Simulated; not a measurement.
# YTmO3: one candidate of a structure search, part 3 of 3

Aim: relax a trial structure of YTmO3 and see where it ends.

DFT PBE, scalar-relativistic, plane waves, PAW; 4f electrons in the core of a trivalent norm-conserving potential. Earlier steps stand in the parts before.

### Step 4. Relaxation on the finer mesh

The end of the coarse run is made exact in the group found at a tolerance of 0.06 Å and reduced to its primitive cell.

Contents of input.yaml:

```yaml
crystal:
  lattice:
    - [4.206352011, 0.0, 0.0]
    - [0.0, 4.206352011, 0.0]
    - [0.0, 0.0, 4.206352011]
  atoms:
    - { symbol: "Y", position: [0.5, 0.5, 0.5] }
    - { symbol: Tm, position: [0.0, 0.0, 0.0] }
    - { symbol: O, position: [0.5, 0.0, 0.0] }
    - { symbol: O, position: [0.0, 0.5, 0.0] }
    - { symbol: O, position: [0.0, 0.0, 0.5] }
basis:
  ecutwfc: 690
kpoints:
  mp_grid: { grid: [6, 6, 6] }
hamiltonian:
  xc: pbe
  pseudopotentials:
    kind: paw
    paw: { Tm: "pseudopotentials/pbe/nc/lanthanide_3plus/Tm.nc.paw" }
scf:
  occupations: { method: gaussian, width: 0.02 }
output:
  forces: true
  stress: true
  eigenvalues: true
  write_density: true
  write_potential: true
  elf: true
  volumetric_format: npy
relax:
  adjacent_minimum: "off"
  f_tol: 0.01
  max_steps: 80
  cell: { stress_tol: 0.05 }
```

On the command line:

```bash
dft run input.yaml --threads 1 --pin off --max-ram 2560MiB --backend cpu --events-out ev --progress --plain --runs-dir out
```

What it wrote, shortened:

```text
Warning: RAYON_NUM_THREADS=1 ignored (pool sized by the plan → 1); use --threads N
Tm: read from a norm-conserving record beside PAW files; such a site has no one-centre terms, and under a hybrid no exact exchange with its core (scaled_semilocal), whatever hamiltonian.pseudopotentials.frozen_core_exchange says
[...]
Pseudopotentials: kind: paw
Pseudopotential: Y, paw, valence charge 11, recommended cutoff 420 eV (normal), Y.paw
[...]
  F+E_penalty+E_count = -6805.49414773 eV   max|allowed force component| = 1.244e-29 eV/Å   (the final SCF, on the basis selected at the relaxed cell)
  cell:  # Å, volume = 74.4247 Å³
    - [4.206352011, 0.0, 0.0]
    - [0.0, 4.206352011, 0.0]
    - [0.0, 0.0, 4.206352011]
  atoms:
    - { symbol: Y, position: [0.5, 0.5, 0.5] }
    - { symbol: Tm, position: [0.0, 0.0, 0.0] }
    - { symbol: O, position: [0.5, 0.0, 0.0] }
    - { symbol: O, position: [0.0, 0.5, 0.0] }
    - { symbol: O, position: [0.0, 0.0, 0.5] }
```

Wall time 20 s (1 thread of Arm Neoverse N1, shared host); peak memory 0.39 GiB.

The steps of the relaxation:

```
step  E - E(step 1) (eV/cell)  largest force component (eV/Å)  pressure (GPa)  volume (Å³)
   1                   0.0000                          0.0000            0.01        74.42
   2                   0.0000                          0.0000            0.01        74.42
```

Step 1 is the start. Step 2 repeats the geometry before it on a plane-wave basis chosen anew for that cell, so its energy need not be comparable with the rows above.

|  | before | after | change |
| --- | --- | --- | --- |
| a (Å) | 4.206 | 4.206 | 0.0 % |
| b (Å) | 4.206 | 4.206 | 0.0 % |
| c (Å) | 4.206 | 4.206 | 0.0 % |
| volume (Å³/atom) | 14.88 | 14.88 | 0.0 % |
| shortest distance (Å) | 2.103 | 2.103 | 0.0 % |
| space group (0.01 Å) | Pm-3m | Pm-3m | same |

Forces and stress were held to the start's 48 operations: a distortion of lower symmetry was not tested.

Density in a lattice plane of the grid's cell (edges 4.21 and 4.21 Å, at 0.000 of the third edge), which holds Tm and O.

Values in e/Å³, 12 rows by 12 columns:
```
3.03 3.37 1.61 0.51 0.97 3.12 4.86 3.12 0.97 0.51 1.61 3.37
2.26 1.61 0.59 0.24 0.38 0.86 1.25 0.86 0.38 0.24 0.59 1.61
0.71 0.51 0.24 0.13 0.14 0.22 0.27 0.22 0.14 0.13 0.24 0.51
1.50 0.97 0.38 0.14 0.08 0.08 0.08 0.08 0.08 0.14 0.38 0.97
5.43 3.12 0.86 0.22 0.08 0.05 0.04 0.05 0.08 0.22 0.86 3.12
7.65 4.86 1.25 0.27 0.08 0.04 0.04 0.04 0.08 0.27 1.25 4.86
5.43 3.12 0.86 0.22 0.08 0.05 0.04 0.05 0.08 0.22 0.86 3.12
1.50 0.97 0.38 0.14 0.08 0.08 0.08 0.08 0.08 0.14 0.38 0.97
0.71 0.51 0.24 0.13 0.14 0.22 0.27 0.22 0.14 0.13 0.24 0.51
2.26 1.61 0.59 0.24 0.38 0.86 1.25 0.86 0.38 0.24 0.59 1.61
3.03 3.37 1.61 0.51 0.97 3.12 4.86 3.12 0.97 0.51 1.61 3.37
1.27 3.03 2.26 0.71 1.50 5.43 7.65 5.43 1.50 0.71 2.26 3.03
```
Columns run along the first of these edges and rows up along the second, over one cell in 12 and 12 even steps from the bottom left corner. Atoms in the plane (fractional): Tm at (0.00, 0.00), O at (0.50, 0.00), O at (0.00, 0.50).

ELF in the same plane.

Ten even steps from '0' (0.02) to '9' (0.84):
```
247995248996569984259974
789974137999899973147998
999852136899999863125899
665320014678887641002356
222110002356665320001122
555432100123332100123455
999864210011111001246899
999987421000000012478999
568998631000000013689986
247998642000000024689974
568998631000000013689986
999987421000000012478999
999864210011111001246899
555432100123332100123455
222110002356665320001122
665320014678887641002356
999852136899999863125899
789974137999899973147998
247995248996569984259974
016995248985258984259961
```
Columns run along the first of these edges and rows up along the second, over one cell in 24 and 20 even steps from the bottom left corner. Atoms in the plane (fractional): Tm at (0.00, 0.00), O at (0.50, 0.00), O at (0.00, 0.50).

Both are smooth fields of the valence electrons: close to the nuclei they are not physical.

Outside the cores ELF peaks at 0.86 in the shell around O, 0.6 Å from O.

### Step 5. Outcome

What follows sums up all 3 parts. Changes of volume or cell count from the first structure of part 1.

| quantity | value |
| --- | --- |
| symmetry at the end (tolerance 0.02 Å) | space group Pm-3m (No. 221) |
| conventional cell | a = 4.206 Å, b = 4.206 Å, c = 4.206 Å, α = 90.00°, β = 90.00°, γ = 90.00° |
| volume | 14.88 Å³/atom |
| energy over the elements (uncorrected; H, N, O, F and Cl as molecules) | -2.81 eV/atom |
| gap on the mesh | 1.69 eV |

In words: The space group Pm-3m (No. 221) is kept, and the volume per atom grows by 21.3 % from the first guess. It lies below the elements, which doesn't yet make it stable: competing phases were not computed in this session. No finished test with a distortion of lower symmetry is shown, so the end may be a saddle point. These runs have no spin-orbit coupling; with Tm it would split and shift bands. The lanthanide's 4f electrons sit in the core of its potential, so it is trivalent by construction and shows no f bands or moments.
